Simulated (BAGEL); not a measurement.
# A workflow on GeSiH6O (SMILES [SiH3][O][GeH3])

Wanted: a series of 15 runs (B3LYP/def2-SVP, RI-MP2/def2-SVP) of GeH6OSi. 

The results are computed with BAGEL 1.2.2.

1 further run of the same task is left out (set aside as unsound or not needed).

## Step 1: The structure to begin with

GeSiH6O has 9 atoms, charge 0, and is taken as a singlet. SMILES: `[SiH3][O][GeH3]`. One bond was lengthened or shortened from a relaxed shape.

Bond lengths: Si1–O2 1.633 Å, O2–Ge3 1.509 Å, Si1–H4 1.490 Å, Si1–H5 1.484 Å, Si1–H6 1.490 Å, Ge3–H7 1.532 Å, Ge3–H8 1.538 Å, Ge3–H9 1.538 Å. Some angles: Si1–O2–Ge3 134.7°, O2–Si1–H4 111.0°, O2–Si1–H5 108.2°, O2–Si1–H6 111.0°, O2–Ge3–H7 105.5°, O2–Ge3–H8 108.4°, O2–Ge3–H9 108.4°, H4–Si1–H5 109.4°, H4–Si1–H6 107.8°, H5–Si1–H6 109.4°.

## Step 2: The energy at B3LYP/def2-SVP (density fitting with svp-jkfit) (run 1)

File dft.json:

```json
{ "bagel" : [

{
  "title" : "molecule",
  "basis" : "svp",
  "df_basis" : "svp-jkfit",
  "angstrom" : "true",
  "geometry" : [
    { "atom" : "Si", "xyz" : [   -0.654031,    0.845369,   -0.735214 ] },
    { "atom" : "O", "xyz" : [    0.625269,    0.014169,   -0.153214 ] },
    { "atom" : "Ge", "xyz" : [    0.809800,   -1.049500,    0.901700 ] },
    { "atom" : "H", "xyz" : [   -1.664931,   -0.074531,   -1.328314 ] },
    { "atom" : "H", "xyz" : [   -0.163231,    1.777069,   -1.780514 ] },
    { "atom" : "H", "xyz" : [   -1.323031,    1.623069,    0.345486 ] },
    { "atom" : "H", "xyz" : [    2.310800,   -1.355600,    0.917000 ] },
    { "atom" : "H", "xyz" : [   -0.018800,   -2.280500,    0.498400 ] },
    { "atom" : "H", "xyz" : [    0.329300,   -0.484400,    2.248700 ] }
  ]
},
{
  "title" : "ks",
  "xc_func" : "b3lyp"
},
{
  "title" : "print",
  "file" : "orbitals.molden",
  "orbitals" : "true"
}

]}
```

On the command line:

```
BAGEL_NUM_THREADS=1 BAGEL dft.json > dft.out
```

The program printed:

```text
* using 1 threads per process

  ===============================================================
  ===============================================================

  *** Geometry ***

  { "atom" : "Si", "xyz" : [     -1.235939,      1.597516,     -1.389353 ] },
  { "atom" : "O", "xyz" : [      1.181587,      0.026776,     -0.289532 ] },
  { "atom" : "Ge", "xyz" : [      1.530300,     -1.983268,      1.703966 ] },
[... 5 lines of this table left out ...]
  { "atom" : "H", "xyz" : [      0.622287,     -0.915383,      4.249427 ] },

  Number of auxiliary basis functions:      579

  Since a DF basis is specified, we compute 2- and 3-index integrals:
    o Being stored without compression. Storage requirement is 0.041 GB

  Number of basis functions:       94
  Number of electrons      :       60

    * METHOD: MOLECULE                             0.36

  *** Kohn-Sham DFT ***

    * Removing 15042 points whose weight is below 1.00e-10
    * Grid points: 119112

  === Nuclear Repulsion ===
   288.5090228487

       - DIIS with orbital gradients will be used.

  === KS iteration (b3lyp / svp) ===
      0      -2376.31334364          0.12062398           0.52
      1      -2073.41249046          0.17839580           0.50
      2      -2250.67737220          0.14570964           0.51
[... 18 lines of this table left out ...]
     21      -2444.95798436          0.00000000           0.52
    * SCF iteration converged.

    * Permanent dipole moment:
           (    0.195208,    -0.081463,     0.041592) a.u.

    * METHOD: KS                                  11.89

    * METHOD: PRINT                                0.02

  ===============================================================
```

Wall time 13 s (1 thread of Arm Neoverse V1, shared host); peak memory 0.56 GiB.

## Step 3: Bond 3-2 at 1.776 A: the energy at RI-MP2/def2-SVP (density fitting with svp-jkfit) (run 2)

File calc.json:

```json
{ "bagel": [

{
  "title": "molecule",
  "basis": "svp",
  "df_basis": "svp-jkfit",
  "angstrom": true,
  "geometry": [
    { "atom": "Si", "xyz": [      -0.686600,       1.033100,      -0.921400 ] },
    { "atom": "O", "xyz": [       0.592700,       0.201900,      -0.339400 ] },
    { "atom": "Ge", "xyz": [       0.809800,      -1.049500,       0.901700 ] },
    { "atom": "H", "xyz": [      -1.697500,       0.113200,      -1.514500 ] },
    { "atom": "H", "xyz": [      -0.195800,       1.964800,      -1.966700 ] },
    { "atom": "H", "xyz": [      -1.355600,       1.810800,       0.159300 ] },
    { "atom": "H", "xyz": [       2.310800,      -1.355600,       0.917000 ] },
    { "atom": "H", "xyz": [      -0.018800,      -2.280500,       0.498400 ] },
    { "atom": "H", "xyz": [       0.329300,      -0.484400,       2.248700 ] }
  ]
},

{
  "title": "hf"
},

{
  "title": "mp2",
  "ncore": 15
}

]}
```

On the command line:

```
BAGEL_NUM_THREADS=1 BAGEL calc.json > calc.out
```

The program printed:

```text
* using 1 threads per process

  ===============================================================
  ===============================================================

  *** Geometry ***

  { "atom" : "Si", "xyz" : [     -1.297486,      1.952276,     -1.741194 ] },
  { "atom" : "O", "xyz" : [      1.120041,      0.381536,     -0.641373 ] },
  { "atom" : "Ge", "xyz" : [      1.530300,     -1.983268,      1.703966 ] },
[... 5 lines of this table left out ...]
  { "atom" : "H", "xyz" : [      0.622287,     -0.915383,      4.249427 ] },

[... 23 lines left out ...]
    * SCF iteration converged.
[... 1 line left out ...]
    * Permanent dipole moment:
[... 2 lines left out ...]
    * METHOD: HF                                   1.77

  *** RHF ***

  === Nuclear Repulsion ===
   267.0006156898

      * DIIS with orbital gradients will be used.

  === RHF iteration (svp) ===
      0      -2442.28938058          0.00000000           0.12
    * SCF iteration converged.

    * Permanent dipole moment:
           (    0.060567,     0.382050,    -0.406444) a.u.

  === DF-MP2 calculation ===

    * freezing 15 orbitals
    * 3-index integral transformation done
    * assembly done

      MP2 correlation energy:   -0.5217495196      0.06

      MP2 total energy:       -2442.8111301007

    * METHOD: MP2                                  0.32

  ===============================================================
```

Wall time 2.6 s (1 thread of Arm Neoverse V1, shared host); peak memory 0.16 GiB.

Runs 3 to 5 aren't shown in full; the table further down has their settings and results.

## Step 4: Bond 3-2 at 2.397 A: the energy at RI-MP2/def2-SVP (density fitting with svp-jkfit) (run 6)

File calc.json:

```json
{ "bagel": [

{
  "title": "molecule",
  "basis": "svp",
  "df_basis": "svp-jkfit",
  "angstrom": true,
  "geometry": [
    { "atom": "Si", "xyz": [   -0.762581,    1.471069,   -1.355765 ] },
    { "atom": "O", "xyz": [    0.516719,    0.639869,   -0.773765 ] },
    { "atom": "Ge", "xyz": [    0.809800,   -1.049500,    0.901700 ] },
    { "atom": "H", "xyz": [   -1.773481,    0.551169,   -1.948865 ] },
    { "atom": "H", "xyz": [   -0.271781,    2.402769,   -2.401065 ] },
    { "atom": "H", "xyz": [   -1.431581,    2.248769,   -0.275065 ] },
    { "atom": "H", "xyz": [    2.310800,   -1.355600,    0.917000 ] },
    { "atom": "H", "xyz": [   -0.018800,   -2.280500,    0.498400 ] },
    { "atom": "H", "xyz": [    0.329300,   -0.484400,    2.248700 ] }
  ]
},
{ "title": "hf", "charge": 0 },
{ "title": "mp2", "charge": 0, "ncore": 15 }

]}
```

On the command line:

```
BAGEL_NUM_THREADS=1 BAGEL calc.json > calc.out
```

The program printed:

```text
* using 1 threads per process

  ===============================================================
  ===============================================================

  *** Geometry ***

  { "atom" : "Si", "xyz" : [     -1.441069,      2.779918,     -2.562025 ] },
  { "atom" : "O", "xyz" : [      0.976457,      1.209177,     -1.462204 ] },
  { "atom" : "Ge", "xyz" : [      1.530300,     -1.983268,      1.703966 ] },
[... 5 lines of this table left out ...]
  { "atom" : "H", "xyz" : [      0.622287,     -0.915383,      4.249427 ] },

[... 23 lines left out ...]
    * SCF iteration converged.
[... 1 line left out ...]
    * Permanent dipole moment:
[... 2 lines left out ...]
    * METHOD: HF                                   2.10

  *** RHF ***

  === Nuclear Repulsion ===
   232.1617259387

      * DIIS with orbital gradients will be used.

  === RHF iteration (svp) ===
      0      -2442.20451536          0.00000000           0.12
    * SCF iteration converged.

    * Permanent dipole moment:
           (   -0.305732,     1.420528,    -1.396541) a.u.

  === DF-MP2 calculation ===

    * freezing 15 orbitals
    * 3-index integral transformation done
    * assembly done

      MP2 correlation energy:   -0.5309203913      0.06

      MP2 total energy:       -2442.7354357558

    * METHOD: MP2                                  0.32

  ===============================================================
```

Wall time 2.9 s (1 thread of Arm Neoverse V1, shared host); peak memory 0.16 GiB.

Runs 7 to 14 aren't shown in full; the table further down has their settings and results.

## Step 5: Bond 3-2 at 4.972 A: the energy at B3LYP/def2-SVP (density fitting with svp-jkfit) (run 15)

File input.json:

```json
{ "bagel": [

{
  "title": "molecule",
  "basis": "svp",
  "df_basis": "svp-jkfit",
  "angstrom": "true",
  "geometry": [
    { "atom": "Si", "xyz": [      -1.077375,       3.285593,      -3.155353 ] },
    { "atom": "O", "xyz": [       0.201925,       2.454393,      -2.573353 ] },
    { "atom": "Ge", "xyz": [       0.809800,      -1.049500,       0.901700 ] },
    { "atom": "H", "xyz": [      -2.088275,       2.365693,      -3.748453 ] },
    { "atom": "H", "xyz": [      -0.586575,       4.217293,      -4.200653 ] },
    { "atom": "H", "xyz": [      -1.746375,       4.063293,      -2.074653 ] },
    { "atom": "H", "xyz": [       2.310800,      -1.355600,       0.917000 ] },
    { "atom": "H", "xyz": [      -0.018800,      -2.280500,       0.498400 ] },
    { "atom": "H", "xyz": [       0.329300,      -0.484400,       2.248700 ] }
  ]
},

{ "title": "ks", "xc_func": "b3lyp" },

{ "title": "print", "file": "orbitals.molden", "orbitals": "true" }

]}
```

On the command line:

```
BAGEL_NUM_THREADS=1 BAGEL input.json > input.out
```

The program printed:

```text
* using 1 threads per process

  ===============================================================
  ===============================================================

  *** Geometry ***

  { "atom" : "Si", "xyz" : [     -2.035944,      6.208871,     -5.962753 ] },
  { "atom" : "O", "xyz" : [      0.381583,      4.638131,     -4.862932 ] },
  { "atom" : "Ge", "xyz" : [      1.530300,     -1.983268,      1.703966 ] },
[... 5 lines of this table left out ...]
  { "atom" : "H", "xyz" : [      0.622287,     -0.915383,      4.249427 ] },

  Number of auxiliary basis functions:      579

  Since a DF basis is specified, we compute 2- and 3-index integrals:
    o Being stored without compression. Storage requirement is 0.041 GB

  Number of basis functions:       94
  Number of electrons      :       60

    * METHOD: MOLECULE                             0.34

  *** Kohn-Sham DFT ***

    * Removing 12052 points whose weight is below 1.00e-10
    * Grid points: 122102

  === Nuclear Repulsion ===
   169.5313624716

       - DIIS with orbital gradients will be used.

  === KS iteration (b3lyp / svp) ===
      0      -2352.33200894          0.07409888           0.57
      1      -2053.56866304          0.12169091           0.55
      2      -2180.46872001          0.09182460           0.53
[... 96 lines of this table left out ...]
     99      -2444.22679748          0.01817963           0.53
    * Max iteration reached in SCF.

    * Permanent dipole moment:
           (    1.385564,    -6.538376,     6.452806) a.u.

    * METHOD: KS                                  54.74

    * METHOD: PRINT                                0.02

  ===============================================================
```

Run time: 55 s. Hardware: 1 thread of Arm Neoverse V1, shared host; peak memory 0.57 GiB.

The iterations ended before the threshold was met.

## Step 6: The series

```csv
run,level,frozen core orbitals,partner,energy (Eh),wall time
1,B3LYP/def2-SVP (density fitting with svp-jkfit),–,bond 3-2 at 1.509 A,-2444.957984,13 s
2,RI-MP2/def2-SVP (density fitting with svp-jkfit),15,bond 3-2 at 1.776 A,-2442.811130,2.6 s
3,B3LYP/def2-SVP (density fitting with svp-jkfit),–,bond 3-2 at 1.776 A,not converged,54 s
4,RI-MP2/def2-SVP (density fitting with svp-jkfit),15,bond 3-2 at 2.042 A,-2442.789604,2.8 s
5,B3LYP/def2-SVP (density fitting with svp-jkfit),–,bond 3-2 at 2.042 A,-2445.001270,40 s
6,RI-MP2/def2-SVP (density fitting with svp-jkfit),15,bond 3-2 at 2.397 A,-2442.735436,2.9 s
7,B3LYP/def2-SVP (density fitting with svp-jkfit),–,bond 3-2 at 2.397 A,-2444.951577,13 s
8,RI-MP2/def2-SVP (density fitting with svp-jkfit),15,bond 3-2 at 2.841 A,-2442.675086,2.9 s
9,B3LYP/def2-SVP (density fitting with svp-jkfit),–,bond 3-2 at 2.841 A,-2444.898581,15 s
10,RI-MP2/def2-SVP (density fitting with svp-jkfit),15,bond 3-2 at 3.374 A,-2442.625860,3.3 s
11,B3LYP/def2-SVP (density fitting with svp-jkfit),–,bond 3-2 at 3.374 A,-2444.858601,19 s
12,RI-MP2/def2-SVP (density fitting with svp-jkfit),15,bond 3-2 at 4.084 A,-2442.592895,3.9 s
13,B3LYP/def2-SVP (density fitting with svp-jkfit),–,bond 3-2 at 4.084 A,-2444.831090,24 s
14,RI-MP2/def2-SVP (density fitting with svp-jkfit),15,bond 3-2 at 4.972 A,-2442.586129,4.2 s
15,B3LYP/def2-SVP (density fitting with svp-jkfit),–,bond 3-2 at 4.972 A,not converged,55 s
```

## Step 7: Results

| quantity | value |
| --- | --- |
| bond 3-2 at 4.972 A, run 14: total energy | -2442.58613 Eh |
| bond 3-2 at 4.972 A, run 14: correlation energy (15 core orbitals frozen) | -585.1 mEh |

In runs 10, 11, 12, 13, 14 a closed-shell determinant meets a far-stretched bond, which it describes badly. All runs together took 4.3 min, the longest 55 s. 2 of the 15 runs did not end normally.
